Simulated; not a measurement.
# F on a two-dimensional sheet of MgO of the honeycomb type: a line through a two-coordinate scan, part 2 of 2

Aim: follow the energy of F on a two-dimensional sheet of MgO of the honeycomb type (2 atoms of substrate and one adsorbate in a 1 × 1 cell) along one coordinate, position of F3 along the long diagonal of the hexagonal surface cell, from above Mg1, with the other held at height of F3 above the plane of Mg1 = 1.63 Å.

DFT PBE+D3(BJ), scalar-relativistic, plane waves, PAW. The steps go on from the part before.

### Step 7. Grid point (3.17 Å, 1.63 Å)

File input.yaml:

```yaml
crystal:
  lattice:
    - [3.2945171183, 0.0, 0.0]
    - [-1.6472585592, 2.8531355176, 0.0]
    - [0.0, 0.0, 17.0]
  atoms:
    - { symbol: Mg, position: [0.3333333333, 0.6666666667, 0.2352941176] }
    - { symbol: O, position: [0.6666666667, 0.3333333333, 0.2352941176] }
    - { symbol: F, position: [0.8888888889, 0.1111111111, 0.3311764706], spin: 1.0 }
basis:
  ecutwfc: 420
kpoints:
  mp_grid: { grid: [9, 9, 1] }
hamiltonian:
  xc: pbe
  pseudopotentials: { kind: paw, paw: { folder: soft_1 } }
  dispersion: d3bj
scf:
  occupations: { method: gaussian, width: 0.05 }
output:
  forces: true
  eigenvalues: true
  populations: true
magnetization:
  spin_polarized: true
efield:
  axis: 3
  dipole_correction: true
  ramp_width: 0.04
```

Run with:

```
> dft run input.yaml --threads 1 --pin off --max-ram 3072MiB --backend cpu --events-out ev --progress --plain --runs-dir out
```

The program printed, cut to the lines that bear on the results:

```text
Warning: RAYON_NUM_THREADS=1 ignored (pool sized by the plan → 1); use --threads N
[...]
Pseudopotentials: kind: paw
Pseudopotential: Mg, paw, valence charge 10, recommended cutoff 420 eV (normal), <dir>
Pseudopotential: O, paw, valence charge 6, recommended cutoff 420 eV (normal), <dir>
Pseudopotential: F, paw, valence charge 7, recommended cutoff 420 eV (normal), <dir>
Functional definition: PBE
[...]
Crystal: 3 atoms, lattice volume = 159.795 Å³
Basis set: ecut = 420 eV, 3165 PW (Γ), exchange–correlation on 48×48×240 points (8 copies of the dense FFT grid, shifted against one another)
Bands: 16, of which v1, the nominal top of the filled ones, is band 12 counted from 1 (11 counted from 0)
Symmetry: 2 space group operations
k-points: 25 of 81 (time reversal used)
[...]
Starting moments: Σ|m| = 1 μB on 1 of 3 sites
[...]
Free energy (F): -3299.445817 eV
[...]
E sigma→0 (E₀):  -3299.445817 eV
Fermi energy:    -4.602754 eV
Dipole field:    D = -0.323134 V/Å  (p = -0.285354 e·Å, saw-weighted, corrected)
Work function:   Φ+ = 9.4773 eV   Φ− = 3.9841 eV
Levels:          The Fermi level and band energies are counted from a zero that moves with the ramp; work functions are not
[...]
--- Forces (eV/Å), atoms counted from 1 ---
  atom   1  Mg     0.10390706    -0.05999077     2.82097385
  atom   2  O      0.11735131    -0.06775281    -2.33849002
  atom   3  F     -0.22127796     0.12775489    -0.48249294
[...]
--- Band table (eV; the first three rows and the last of 50) ---
  k-point 0 ↑: bands = ["-77.3168", "-44.1634", "-44.0299", "-44.0161", "-25.5043", "-21.5040", "-8.4371", "-6.4730", "-6.4412", "-6.0430", "-5.9564", "-5.5951", "-1.7940", "0.0728", "1.9015", "3.6309"]
[...]
--- Löwdin populations: 3 sites ---
  site symbol       q [e]    m [muB]
     0     Mg      8.3782    -0.0014
     1      O      7.1121     0.4808
     2      F      7.3856     0.5238
  spilling = 0.005394 (of n_electrons = 23.000000)
```

It took 22 s on 1 thread of Arm Neoverse V1, shared host; peak memory 0.45 GiB.

This gives gap on the mesh 1.21 eV; ionisation potential 10.08 eV (top face), 4.59 eV (bottom face); electron affinity 8.88 eV (top face), 3.38 eV (bottom face); dipole along +c -0.285 e·Å per cell.

### Step 8. Grid point (3.80 Å, 1.63 Å)

input.yaml: that of step 7 with these lines changed.

```diff
@@ -8,3 +8,3 @@
     - { symbol: O, position: [0.6666666667, 0.3333333333, 0.2352941176] }
-    - { symbol: F, position: [0.8888888889, 0.1111111111, 0.3311764706], spin: 1.0 }
+    - { symbol: F, position: [1.0, 0.0, 0.3311764706], spin: 1.0 }
 basis:
```

Run with:

```
> dft run input.yaml --threads 1 --pin off --max-ram 3072MiB --backend cpu --events-out ev --progress --plain --runs-dir out
```

The program printed, cut to the lines that bear on the results:

```text
[...]
SCF converged after 20 iterations
Magnetization: 1.0000 μB (12.0000 up, 11.0000 down)
Absolute magnetization: 1.0431 μB (∫|ρ↑−ρ↓|, with the PAW one-centre terms)
Spin contamination: 0.0042 ħ² per cell (⟨S²⟩ above its minimum at these occupations)
Per-site moments (μB) at R_I (Å): [(-0.0022777310464275617, 0.784612267346944), (0.41898961278380437, 0.784612267346944), (0.5004763161044847, 1.0332979005354757)]
Free energy (F): -3299.080286 eV
[...]
E sigma→0 (E₀):  -3299.077994 eV
Entropy (-TS):   -0.004585 eV (-1.528 meV/atom)
Fermi energy:    -5.000108 eV
Dipole field:    D = -0.345801 V/Å  (p = -0.305371 e·Å, saw-weighted, corrected)
Work function:   Φ+ = 10.0725 eV   Φ− = 4.1939 eV
Levels:          The Fermi level and band energies are counted from a zero that moves with the ramp; work functions are not
[...]
--- Forces (eV/Å), atoms counted from 1 ---
  atom   1  Mg     0.00000000     0.00000000     3.01845865
  atom   2  O     -0.00000000    -0.00000000    -2.59879691
  atom   3  F     -0.00000000    -0.00000000    -0.41967475
[...]
--- Band table (eV; the first three rows and the last of 24) ---
  k-point 0 ↑: bands = ["-77.4133", "-44.2615", "-44.1177", "-44.1177", "-25.1912", "-21.7522", "-7.6695", "-6.7523", "-6.7523", "-6.3010", "-5.7931", "-5.7931", "-2.0024", "-0.0597", "1.8494", "3.7337"]
[...]
--- Löwdin populations: 3 sites ---
  site symbol       q [e]    m [muB]
     0     Mg      8.3835    -0.0082
     1      O      7.0932     0.5148
     2      F      7.4008     0.5075
  spilling = 0.005323 (of n_electrons = 23.000000)
```

Run time: 12 s. Hardware: 1 thread of Arm Neoverse V1, shared host; peak memory 0.38 GiB.

This gives work function 10.07 eV (top face), 4.19 eV (bottom face); dipole along +c -0.305 e·Å per cell.

### Step 9. The run at (4.44 Å, 1.63 Å)

input.yaml: that of step 8 with these lines changed.

```diff
@@ -8,3 +8,3 @@
     - { symbol: O, position: [0.6666666667, 0.3333333333, 0.2352941176] }
-    - { symbol: F, position: [1.0, 0.0, 0.3311764706], spin: 1.0 }
+    - { symbol: F, position: [1.1111111111, -0.1111111111, 0.3311764706], spin: 1.0 }
 basis:
```

Run with:

```
> dft run input.yaml --threads 1 --pin off --max-ram 3072MiB --backend cpu --events-out ev --progress --plain --runs-dir out
```

The program printed, cut to the lines that bear on the results:

```text
[...]
SCF converged after 20 iterations
Magnetization: 1.0000 μB (12.0000 up, 11.0000 down)
Absolute magnetization: 1.0462 μB (∫|ρ↑−ρ↓|, with the PAW one-centre terms)
Spin contamination: 0.0039 ħ² per cell (⟨S²⟩ above its minimum at these occupations)
Per-site moments (μB) at R_I (Å): [(-0.001228862466583913, 0.7846122672637699), (0.40085479159348125, 0.7846122672637699), (0.4997170690282819, 0.8518775936110712)]
Free energy (F): -3299.203639 eV
[...]
E sigma→0 (E₀):  -3299.203172 eV
Entropy (-TS):   -0.000934 eV (-0.311 meV/atom)
Fermi energy:    -4.833392 eV
Dipole field:    D = -0.332170 V/Å  (p = -0.293334 e·Å, saw-weighted, corrected)
Work function:   Φ+ = 9.7998 eV   Φ− = 4.1529 eV
Levels:          The Fermi level and band energies are counted from a zero that moves with the ramp; work functions are not
[...]
--- Forces (eV/Å), atoms counted from 1 ---
  atom   1  Mg    -0.08779723     0.05068975     2.58573697
  atom   2  O      0.00882329    -0.00509413    -2.46654824
  atom   3  F      0.07897222    -0.04559463    -0.11920445
[...]
--- Band table (eV; the first three rows and the last of 50) ---
  k-point 0 ↑: bands = ["-77.2186", "-44.0605", "-43.9387", "-43.9176", "-25.6197", "-21.6112", "-7.6735", "-7.5246", "-6.4999", "-6.2163", "-5.9989", "-5.8942", "-1.8730", "0.0462", "1.9016", "3.6739"]
[...]
--- Löwdin populations: 3 sites ---
  site symbol       q [e]    m [muB]
     0     Mg      8.3806    -0.0063
     1      O      7.1090     0.4933
     2      F      7.3878     0.5233
  spilling = 0.005333 (of n_electrons = 23.000000)
```

It took 25 s on 1 thread of Arm Neoverse V1, shared host; peak memory 0.45 GiB.

From the log: work function 9.80 eV (top face), 4.15 eV (bottom face); gap on the mesh 0.06 eV, too small against the smearing to count; dipole along +c -0.293 e·Å per cell.

### Step 10. The run at (5.07 Å, 1.63 Å)

input.yaml: that of step 9 with these lines changed.

```diff
@@ -8,3 +8,3 @@
     - { symbol: O, position: [0.6666666667, 0.3333333333, 0.2352941176] }
-    - { symbol: F, position: [1.1111111111, -0.1111111111, 0.3311764706], spin: 1.0 }
+    - { symbol: F, position: [1.2222222222, -0.2222222222, 0.3311764706], spin: 1.0 }
 basis:
```

Run with:

```
> dft run input.yaml --threads 1 --pin off --max-ram 3072MiB --backend cpu --events-out ev --progress --plain --runs-dir out
```

The program printed, cut to the lines that bear on the results:

```text
[...]
SCF converged after 22 iterations
Magnetization: 1.0000 μB (12.0000 up, 11.0000 down)
Absolute magnetization: 1.0416 μB (∫|ρ↑−ρ↓|, with the PAW one-centre terms)
Spin contamination: 0.0040 ħ² per cell (⟨S²⟩ above its minimum at these occupations)
Per-site moments (μB) at R_I (Å): [(-0.0015034631527662016, 0.7214499043654586), (0.4259645248913445, 0.7846122672637699), (0.4353517488725144, 0.7214499043654586)]
Free energy (F): -3298.979549 eV
[...]
E sigma→0 (E₀):  -3298.978697 eV
Entropy (-TS):   -0.001704 eV (-0.568 meV/atom)
Fermi energy:    -4.997628 eV
Dipole field:    D = -0.353642 V/Å  (p = -0.312295 e·Å, saw-weighted, corrected)
Work function:   Φ+ = 10.1202 eV   Φ− = 4.1083 eV
Levels:          The Fermi level and band energies are counted from a zero that moves with the ramp; work functions are not
[...]
--- Forces (eV/Å), atoms counted from 1 ---
  atom   1  Mg     0.73063421    -0.42183186     0.03279743
  atom   2  O      0.02598723    -0.01500373    -2.48123286
  atom   3  F     -0.75661801     0.43683361     2.44845053
[...]
--- Band table (eV; the first three rows and the last of 50) ---
  k-point 0 ↑: bands = ["-76.9102", "-43.7456", "-43.6388", "-43.6308", "-25.8248", "-21.7898", "-7.8402", "-7.6349", "-6.7028", "-6.5119", "-6.0772", "-6.0126", "-2.0635", "-0.1419", "1.7550", "3.7451"]
[...]
--- Löwdin populations: 3 sites ---
  site symbol       q [e]    m [muB]
     0     Mg      8.3789    -0.0059
     1      O      7.0820     0.5260
     2      F      7.4182     0.4891
  spilling = 0.005260 (of n_electrons = 23.000000)
```

Wall time 25 s (1 thread of Arm Neoverse V1, shared host); peak memory 0.46 GiB.

From the log: work function 10.12 eV (top face), 4.11 eV (bottom face); dipole along +c -0.312 e·Å per cell.

### Step 11. A further run, with the input changed

input.yaml: that of step 10 with these lines changed.

```diff
@@ -17,4 +17,6 @@
   dispersion: d3bj
+  hubbard: { sites: [{ species: O, l: f, u_eff: 30.0 }] }
 scf:
   occupations: { method: gaussian, width: 0.05 }
+  max_iter: 50
 output:
@@ -22,3 +24,2 @@
   eigenvalues: true
-  populations: true
 magnetization:
```

Run with:

```
> dft run input.yaml --threads 1 --pin off --max-ram 3072MiB --backend cpu --events-out ev --progress --plain --runs-dir out
```

The program printed:

```text
Error: inconsistent input (hamiltonian.hubbard.sites[].l, hamiltonian.hubbard.sites[].shell): the file of O doesn't list 4f, and it can't be added: PBE doesn't bind the shell 4f of the free atom, whose level lies at +1.15 eV. Type an atom or ion with it (hamiltonian.pseudopotentials.projection_atoms), take another file or name another shell
```

Wall time 0.1 s (1 thread of Arm Neoverse V1, shared host); peak memory 0.06 GiB.

### Step 12. What went wrong

The program refused the input before any cycle. It says: «inconsistent input (hamiltonian.hubbard.sites[].l, hamiltonian.hubbard.sites[].shell): the file of O doesn't list 4f, and it can't be added: PBE doesn't bind the shell 4f of the free atom, whose level lies at +1.15 eV ...»

The suspect setting: hamiltonian.hubbard.sites is [{species: O, l: f, u_eff: 30.0}]. U was placed on a shell that is absent, full or empty, where it has nothing to correct.

Fix: delete hamiltonian.hubbard.sites.

### Step 13. Results

What follows sums up all 2 parts.

| position of F3 along the long diagonal of the hexagonal surface cell, from above Mg1 (Å) | step | energy (eV) | slope (eV per Å) | band gap on the k-mesh (eV) | dipole moment (e·Å) |
| --- | --- | --- | --- | --- | --- |
| 0.00 | 3 | 0.96 | 0.00 | 0.00 | −0.345 |
| 0.63 | 4 | 0.21 | −1.12 | 1.15 | −0.305 |
| 1.27 | 5 | 0.36 | 1.44 | 0.79 | −0.263 |
| 1.90 | – | 1.08 | 0.00 | 0.24 | −0.225 |
| 2.54 | 6 | 0.40 | −1.41 | 0.79 | −0.261 |
| 3.17 | 7 | 0.00 | 0.26 | 1.21 | −0.285 |
| 3.80 | 8 | 0.37 | 0.00 | 0.00 | −0.305 |
| 4.44 | 9 | 0.24 | −0.09 | 0.06 | −0.293 |
| 5.07 | 10 | 0.47 | 0.87 | 0.00 | −0.312 |

Energies count from the lowest point of the line. Rows without a step come from runs not printed here or follow by symmetry. Slopes come from the forces (and the stress, where the cell changes), not from differences of energies.

```csv
run,outcome
"step 11, run with hubbard.sites [{species: O, l: f, u_eff: 30.0}] (against step 10)",refused
```

Along the line the energy is lowest at 3.17 Å. The line crosses 3 dips; the next, at 0.63 Å, lies 0.21 eV higher. The highest point computed, at 1.90 Å, lies 1.08 eV above the lowest. The gap on the mesh reads zero on part of the line; semilocal functionals close small gaps early. This is one cut through a surface in two coordinates; it holds the lowest point sampled, which need not be a minimum. Between some neighbouring points the energy changes steeply, from close contacts of the rigid frames or a change of state; the map doesn't tell which. The host is rigid and the atom is kept to this plane, so wells and barriers of the map are not those of diffusion. The gap on the mesh closes on part of the grid.
